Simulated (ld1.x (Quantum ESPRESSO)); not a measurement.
**How the radius of the p waves shapes a TM potential for At**

Aim: generate and test one potential in full, then change the radius of the p waves and see what happens to hardness, ghosts and transferability.

The numbers are computed with ld1.x (Quantum ESPRESSO) 7.5 (PBEsol, scalar-relativistic, spin-unpolarised reference atom).

3 further runs of the same task are left out: 3 that didn't finish.

## 1. Settings

The settings as typed:

```json
{
  "element": "astatine (At, Z = 85)",
  "type": "norm-conserving Troullier–Martins (Kleinman–Bylander form)",
  "frozen core": "[Xe] 4f14 5d10",
  "valence charge": "7",
  "reference configuration": "6s2 6p4 (charge +1)",
  "partial waves": "6s (bound): rc 1.50 bohr; 6p (bound): rc 1.95 bohr",
  "local potential": "all-electron potential smoothed inside 1.20 bohr (lloc = -2)",
  "core correction": "a·sin(br)/r model core, default radius (core density twice the valence density)"
}
```

The nodes and maxima of the atom's own shells, from an earlier all-electron run, set the scale for the radii.

All-electron outer shells of the reference configuration (PBEsol, scalar-relativistic, ld1.x):

```
shell  level (eV)  outermost node (bohr)  outermost maximum (bohr)
   5d      -48.57                   0.49                      0.97
   6s      -27.95                   0.93                      1.70
   6p      -14.51                   1.07                      2.13
   6d       -3.64                   1.40                      3.65
```

## 2. The first potential

File At.in:

```
 &input
   title='At', zed=85., rel=1, dft='PBESOL', iswitch=3,
   config='[Xe] 4f14 5d10 6s2 6p4',
   nld=2, rlderiv=2.15, eminld=-4.0, emaxld=5.0, deld=0.02
 /
 &inputp
   pseudotype=2, tm=.true., lloc=-2, rcloc=1.20,
   nlcc=.true.,
   file_pseudopw='At.UPF', file_wfcaegen='ae.wfc', file_wfcncgen='nc.wfc', file_beta='beta', file_chi='chi'
 /
2
6S  1  0   2.00   0.00  1.50  1.50  0.0
6P  2  1   4.00   0.00  1.95  1.95  0.0
 &test
   configts(1)='6s2 6p4'
 /
```

Started as:

```sh
$ ld1.x < At.in > At.out
```

What the program wrote to At.out (without the banner and most projector matrices):

```text
     Program LD1 v.7.5
     --------------------------- All-electron run ----------------------------

     At
     scalar relativistic calculation

     atomic number is 85.00
     dft =PBESOL   lsd =0 sic =0 latt =0  beta=0.20 tr2=1.0E-14
     Exchange-correlation= PBESOL
                           (   1   4  10   8   0   0   0)
     mesh =1285 r(mesh) = 100.21809 a.u. xmin = -7.00 dx = 0.01250
     1 Ry =  13.60569312 eV, c = 137.03599908

     n l     nl                  e(Ry)          e(Ha)          e(eV)
     1 0     1S 1( 2.00)     -7050.1114     -3525.0557    -95921.6516
     2 0     2S 1( 2.00)     -1278.6679      -639.3339    -17397.1625
     2 1     2P 1( 6.00)     -1087.3498      -543.6749    -14794.1475
     3 0     3S 1( 2.00)      -312.4681      -156.2340     -4251.3448
     3 1     3P 1( 6.00)      -258.2143      -129.1072     -3513.1846
     4 0     4S 1( 2.00)       -74.0744       -37.0372     -1007.8335
     4 1     4P 1( 6.00)       -56.3123       -28.1562      -766.1685
     3 2     3D 1(10.00)      -205.4903      -102.7451     -2795.8374
     5 0     5S 1( 2.00)       -14.3720        -7.1860      -195.5416
     5 1     5P 1( 6.00)        -9.2454        -4.6227      -125.7896
     4 2     4D 1(10.00)       -36.5680       -18.2840      -497.5329
     4 3     4F 1(14.00)       -14.9622        -7.4811      -203.5708
     5 2     5D 1(10.00)        -3.5699        -1.7849       -48.5704
     6 0     6S 1( 2.00)        -2.0540        -1.0270       -27.9460
     6 1     6P 1( 4.00)        -1.0666        -0.5333       -14.5117

     final scf error:  1.2E-15 reached in  26 iterations

     Etot =  -45723.212856 Ry,  -22861.606428 Ha, -622096.002717 eV

     Ekin =   52269.033019 Ry,   26134.516509 Ha,  711156.423088 eV
     Encl = -114562.491601 Ry,  -57281.245800 Ha,-1558702.104126 eV
     Eh   =   17380.134881 Ry,    8690.067441 Ha,  236468.781631 eV
     Exc  =    -809.889155 Ry,    -404.944578 Ha,  -11019.103310 eV

     normalization and overlap integrals

     s(1S/1S) =  1.000000  <r> =   0.0153  <r2> =    0.0003  r(max) =   0.0093
     s(2S/2S) =  1.000000  <r> =   0.0643  <r2> =    0.0049  r(max) =   0.0541
     s(2P/2P) =  1.000000  <r> =   0.0588  <r2> =    0.0042  r(max) =   0.0454
     s(3S/3S) =  1.000000  <r> =   0.1659  <r2> =    0.0315  r(max) =   0.1526
     s(3P/3P) =  1.000000  <r> =   0.1685  <r2> =    0.0330  r(max) =   0.1545
     s(4S/4S) =  1.000000  <r> =   0.3633  <r2> =    0.1489  r(max) =   0.3438
     s(4P/4P) =  1.000000  <r> =   0.3886  <r2> =    0.1714  r(max) =   0.3614
     s(3D/3D) =  1.000000  <r> =   0.1528  <r2> =    0.0273  r(max) =   0.1249
     s(5S/5S) =  1.000000  <r> =   0.7882  <r2> =    0.6952  r(max) =   0.7370
     s(5P/5P) =  1.000000  <r> =   0.8948  <r2> =    0.9009  r(max) =   0.8145
     s(4D/4D) =  1.000000  <r> =   0.4065  <r2> =    0.1905  r(max) =   0.3706
     s(4F/4F) =  1.000000  <r> =   0.4178  <r2> =    0.2072  r(max) =   0.3270
     s(5D/5D) =  1.000000  <r> =   1.1212  <r2> =    1.4428  r(max) =   0.9703
     s(6S/6S) =  1.000000  <r> =   1.9192  <r2> =    4.1361  r(max) =   1.7029
     s(6P/6P) =  1.000000  <r> =   2.4694  <r2> =    6.9074  r(max) =   2.1326

     ------------------------ End of All-electron run ------------------------

     --------------------- Generating NC pseudopotential ---------------------

      Generating local potential from pseudized AE potential:
      Matching radius rcloc =   1.2000
      Enforcing V''(0)=0 (lloc=-2)

      Local pseudo, rcloc= 1.200 Estimated cut-off energy=    22.02 Ry

      Computing core charge for nlcc:

       r > 1.56 : true rho core
       r < 1.56 : rho core = a sin(br)/r    a=   7.38  b=   1.73

      Integrated core pseudo-charge :   8.63

      Wfc   6S  rcut= 1.503  Using Troullier-Martins method

      Wfc   6P  rcut= 1.930  Using Troullier-Martins method

     ------------------- End of pseudopotential generation -------------------

     [... the all-electron block is printed once more ...]


     Computing logarithmic derivative in   2.14603
     Computing logarithmic derivative in   2.14603
     Computing the partial wave expansion
     R is outside the sphere for l=    0 j= 0.00
     R is outside the sphere for l=    1 j= 0.00

     ---------------------- Testing the pseudopotential ----------------------

     At
     scalar relativistic calculation

     atomic number is 85.00   valence charge is  7.00
     dft =PBESOL   lsd =0 sic =0 latt =0  beta=0.20 tr2=1.0E-14
     mesh =1285 r(mesh) = 100.21809 xmin = -7.00 dx = 0.01250

     n l     nl             e AE (Ry)        e PS (Ry)    De AE-PS (Ry)
     1 0     6S   1( 2.00)       -2.05400       -2.05400        0.00000
     2 1     6P   1( 4.00)       -1.06659       -1.06659       -0.00000

     eps = 1.5E-15  iter =  5

     Etot =  -45723.212856 Ry,  -22861.606428 Ha, -622096.002717 eV
     Etotps =   -32.239187 Ry,     -16.119594 Ha,    -438.636490 eV

     Ekin =       5.426542 Ry,       2.713271 Ha,      73.831867 eV
     Encl =     -43.181357 Ry,     -21.590678 Ha,    -587.512287 eV
     Ehrt =      14.142858 Ry,       7.071429 Ha,     192.423390 eV
     Ecxc =     -15.381608 Ry,      -7.690804 Ha,    -209.277443 eV
     (Ecc =     -10.453720 Ry,      -5.226860 Ha,    -142.230110 eV)
     Epseu=       6.754377 Ry,       3.377189 Ha,      91.897984 eV

     ---------------------- End of pseudopotential test ----------------------
```

Wall time 1.9 s (1 thread, shared host). This counts the later configuration tests of the new file too.

Partial waves on a coarse radial grid (AE all-electron, PS pseudo):

| r (bohr) | 6s AE | 6s PS | 6p AE | 6p PS |
| --- | --- | --- | --- | --- |
| 0.098 | -0.1625 | 0.0433 | -0.1315 | 0.0025 |
| 0.195 | 0.0568 | 0.0847 | 0.0212 | 0.0100 |
| 0.292 | 0.2985 | 0.1232 | 0.2292 | 0.0223 |
| 0.390 | 0.0710 | 0.1582 | 0.1241 | 0.0396 |
| 0.488 | -0.2505 | 0.1892 | -0.1005 | 0.0615 |
| 0.585 | -0.4290 | 0.2171 | -0.2770 | 0.0876 |
| 0.682 | -0.4333 | 0.2449 | -0.3544 | 0.1178 |
| 0.780 | -0.3074 | 0.2770 | -0.3381 | 0.1527 |
| 0.878 | -0.1121 | 0.3179 | -0.2543 | 0.1917 |
| 0.975 | 0.1011 | 0.3722 | -0.1331 | 0.2347 |
| 1.072 | 0.3031 | 0.4438 | 0.0036 | 0.2822 |
| 1.170 | 0.4787 | 0.5333 | 0.1419 | 0.3347 |
| 1.268 | 0.6188 | 0.6320 | 0.2706 | 0.3914 |
| 1.365 | 0.7220 | 0.7232 | 0.3832 | 0.4507 |
| 1.463 | 0.7932 | 0.7932 | 0.4798 | 0.5117 |
| 1.560 | 0.8353 | 0.8353 | 0.5581 | 0.5701 |
| 1.658 | 0.8538 | 0.8538 | 0.6204 | 0.6235 |
| 1.755 | 0.8533 | 0.8533 | 0.6668 | 0.6672 |
| 1.852 | 0.8381 | 0.8381 | 0.6996 | 0.6996 |
| 1.950 | 0.8115 | 0.8115 | 0.7208 | 0.7208 |
| 2.047 | 0.7771 | 0.7771 | 0.7315 | 0.7315 |
| 2.145 | 0.7368 | 0.7368 | 0.7335 | 0.7335 |
| 2.242 | 0.6935 | 0.6935 | 0.7283 | 0.7283 |
| 2.340 | 0.6479 | 0.6479 | 0.7170 | 0.7170 |
| 2.438 | 0.6018 | 0.6018 | 0.7009 | 0.7009 |
| 2.535 | 0.5566 | 0.5566 | 0.6811 | 0.6811 |

## 3. Transferability test

File At.test.in:

```
 &input
   title='At', zed=85., rel=1, dft='PBESOL', iswitch=2,
   config='[Xe] 4f14 5d10 6s2 6p4'
 /
 &test
   file_pseudo='At.UPF', nconf=8,
   configts(1)='6s2 6p4',
   configts(2)='6s2 6p5',
   configts(3)='6s2 6p3',
   configts(4)='6s2 6p2',
   configts(5)='6s1 6p5',
   configts(6)='6s2 6p5.3',
   configts(7)='6s2 6p1',
   configts(8)='6s1 6p6'
 /
```

Started as:

```sh
$ ld1.x < At.test.in > At.test.out
```

At.test.out, the pseudopotential blocks, each with the warnings that came before it:

```text
     ---------------------- Testing the pseudopotential ----------------------

     At
     scalar relativistic calculation

     atomic number is 85.00   valence charge is  7.00
     dft =PBESOL   lsd =0 sic =0 latt =0  beta=0.20 tr2=1.0E-14
     mesh =1285 r(mesh) = 100.21809 xmin = -7.00 dx = 0.01250

     n l     nl             e AE (Ry)        e PS (Ry)    De AE-PS (Ry)
     1 0     6S   1( 2.00)       -2.05400       -2.05400        0.00000
     2 1     6P   1( 4.00)       -1.06659       -1.06659       -0.00000

     eps = 6.0E-15  iter =  4

     Etot =  -45723.212856 Ry,  -22861.606428 Ha, -622096.002716 eV
     Etotps =   -32.239187 Ry,     -16.119594 Ha,    -438.636486 eV

     Ekin =       5.426543 Ry,       2.713271 Ha,      73.831874 eV
     Encl =     -43.181358 Ry,     -21.590679 Ha,    -587.512300 eV
     Ehrt =      14.142859 Ry,       7.071429 Ha,     192.423394 eV
     Ecxc =     -15.381608 Ry,      -7.690804 Ha,    -209.277445 eV
     (Ecc =     -10.453720 Ry,      -5.226860 Ha,    -142.230110 eV)
     Epseu=       6.754378 Ry,       3.377189 Ha,      91.897990 eV

     ---------------------- End of pseudopotential test ----------------------

     ---------------------- Testing the pseudopotential ----------------------

     At
     [...]
     n l     nl             e AE (Ry)        e PS (Ry)    De AE-PS (Ry)
     1 0     6S   1( 2.00)       -1.42844       -1.42411       -0.00433
     2 1     6P   1( 5.00)       -0.49190       -0.49017       -0.00173

     eps = 7.1E-15  iter = 14

     Etot =  -45723.986014 Ry,  -22861.993007 Ha, -622106.522073 eV
     Etotps =   -33.011700 Ry,     -16.505850 Ha,    -449.147058 eV
     dEtot_ae =      -0.773159 Ry
     dEtot_ps =      -0.772513 Ry,   Delta E=      -0.000646 Ry

     [...]
     ---------------------- End of pseudopotential test ----------------------

     ---------------------- Testing the pseudopotential ----------------------

     At
     [...]
     n l     nl             e AE (Ry)        e PS (Ry)    De AE-PS (Ry)
     1 0     6S   1( 2.00)       -2.74430       -2.75111        0.00681  !
     2 1     6P   1( 3.00)       -1.70040       -1.70389        0.00349

     eps = 4.2E-16  iter =  7

     Etot =  -45721.834306 Ry,  -22860.917153 Ha, -622077.246594 eV
     Etotps =   -30.858332 Ry,     -15.429166 Ha,    -419.848997 eV
     dEtot_ae =       1.378550 Ry
     dEtot_ps =       1.380855 Ry,   Delta E=      -0.002305 Ry

     [...]
     ---------------------- End of pseudopotential test ----------------------

     ---------------------- Testing the pseudopotential ----------------------

     At
     [...]
     n l     nl             e AE (Ry)        e PS (Ry)    De AE-PS (Ry)
     1 0     6S   1( 2.00)       -3.48403       -3.49971        0.01568  !
     2 1     6P   1( 2.00)       -2.37958       -2.38800        0.00842  !

     eps = 1.2E-15  iter =  7

     Etot =  -45719.798698 Ry,  -22859.899349 Ha, -622049.550731 eV
     Etotps =   -28.815838 Ry,     -14.407919 Ha,    -392.059445 eV
     dEtot_ae =       3.414158 Ry
     dEtot_ps =       3.423349 Ry,   Delta E=      -0.009192 Ry

     [...]
     ---------------------- End of pseudopotential test ----------------------

     ---------------------- Testing the pseudopotential ----------------------

     At
     [...]
     n l     nl             e AE (Ry)        e PS (Ry)    De AE-PS (Ry)
     1 0     6S   1( 1.00)       -2.12771       -2.13761        0.00990  !
     2 1     6P   1( 5.00)       -1.11918       -1.12233        0.00314

     eps = 7.6E-15  iter =  9

     Etot =  -45722.214981 Ry,  -22861.107491 Ha, -622082.425939 eV
     Etotps =   -31.237849 Ry,     -15.618924 Ha,    -425.012584 eV
     dEtot_ae =       0.997875 Ry
     dEtot_ps =       1.001338 Ry,   Delta E=      -0.003464 Ry

     [...]
     ---------------------- End of pseudopotential test ----------------------

     ---------------------- Testing the pseudopotential ----------------------

     At
     [...]
     n l     nl             e AE (Ry)        e PS (Ry)    De AE-PS (Ry)
     1 0     6S   1( 2.00)       -1.25717       -1.25213       -0.00504  !
     2 1     6P   1( 5.30)       -0.33427       -0.33242       -0.00184

     eps = 2.9E-15  iter = 16

     Etot =  -45724.109688 Ry,  -22862.054844 Ha, -622108.204732 eV
     Etotps =   -33.134886 Ry,     -16.567443 Ha,    -450.823091 eV
     dEtot_ae =      -0.896832 Ry
     dEtot_ps =      -0.895699 Ry,   Delta E=      -0.001133 Ry

     [...]
     ---------------------- End of pseudopotential test ----------------------

     BEWARE! Errors in PS-KS equations
     Warning: n=2, l=1 expected 0 nodes, found 1
     ---------------------- Testing the pseudopotential ----------------------

     At
     [...]
     n l     nl             e AE (Ry)        e PS (Ry)    De AE-PS (Ry)
     1 0     6S   1( 2.00)       -4.26301       -5.11364        0.85064  !
     2 1     6P   1( 1.00)       -3.09449       -3.09449        0.00000

     eps = 8.6E-15  iter = 11

     Etot =  -45717.065710 Ry,  -22858.532855 Ha, -622012.366531 eV
     Etotps =   -25.681716 Ry,     -12.840858 Ha,    -349.417542 eV
     dEtot_ae =       6.147146 Ry
     dEtot_ps =       6.557471 Ry,   Delta E=      -0.410325 Ry

     [...]
     ---------------------- End of pseudopotential test ----------------------

     ---------------------- Testing the pseudopotential ----------------------

     At
     [...]
     n l     nl             e AE (Ry)        e PS (Ry)    De AE-PS (Ry)
     1 0     6S   1( 1.00)       -1.49801       -1.50243        0.00442
     2 1     6P   1( 6.00)       -0.53752       -0.53804        0.00051

     eps = 8.0E-15  iter =  9

     Etot =  -45723.037546 Ry,  -22861.518773 Ha, -622093.617496 eV
     Etotps =   -32.062491 Ry,     -16.031246 Ha,    -436.232419 eV
     dEtot_ae =       0.175310 Ry
     dEtot_ps =       0.176696 Ry,   Delta E=      -0.001385 Ry

     [...]
     ---------------------- End of pseudopotential test ----------------------
```

1 test gave no usable energy difference (6s2 6p1).

Energies count from the reference configuration 6s2 6p4; the error is all-electron less pseudo.

| valence configuration | charge | ΔE all-electron (eV) | error AE − PS (meV) |
| --- | --- | --- | --- |
| 6s2 6p5 | 0 | -10.519 | -8.8 |
| 6s2 6p3 | +2 | 18.756 | -31 |
| 6s2 6p2 | +3 | 46.452 | -125 |
| 6s1 6p5 | +1 | 13.577 | -47 |
| 6s2 6p5.3 | -0.3 | -12.202 | -15 |
| 6s1 6p6 | 0 | 2.385 | -19 |

(Continued in part 2 of 2.)
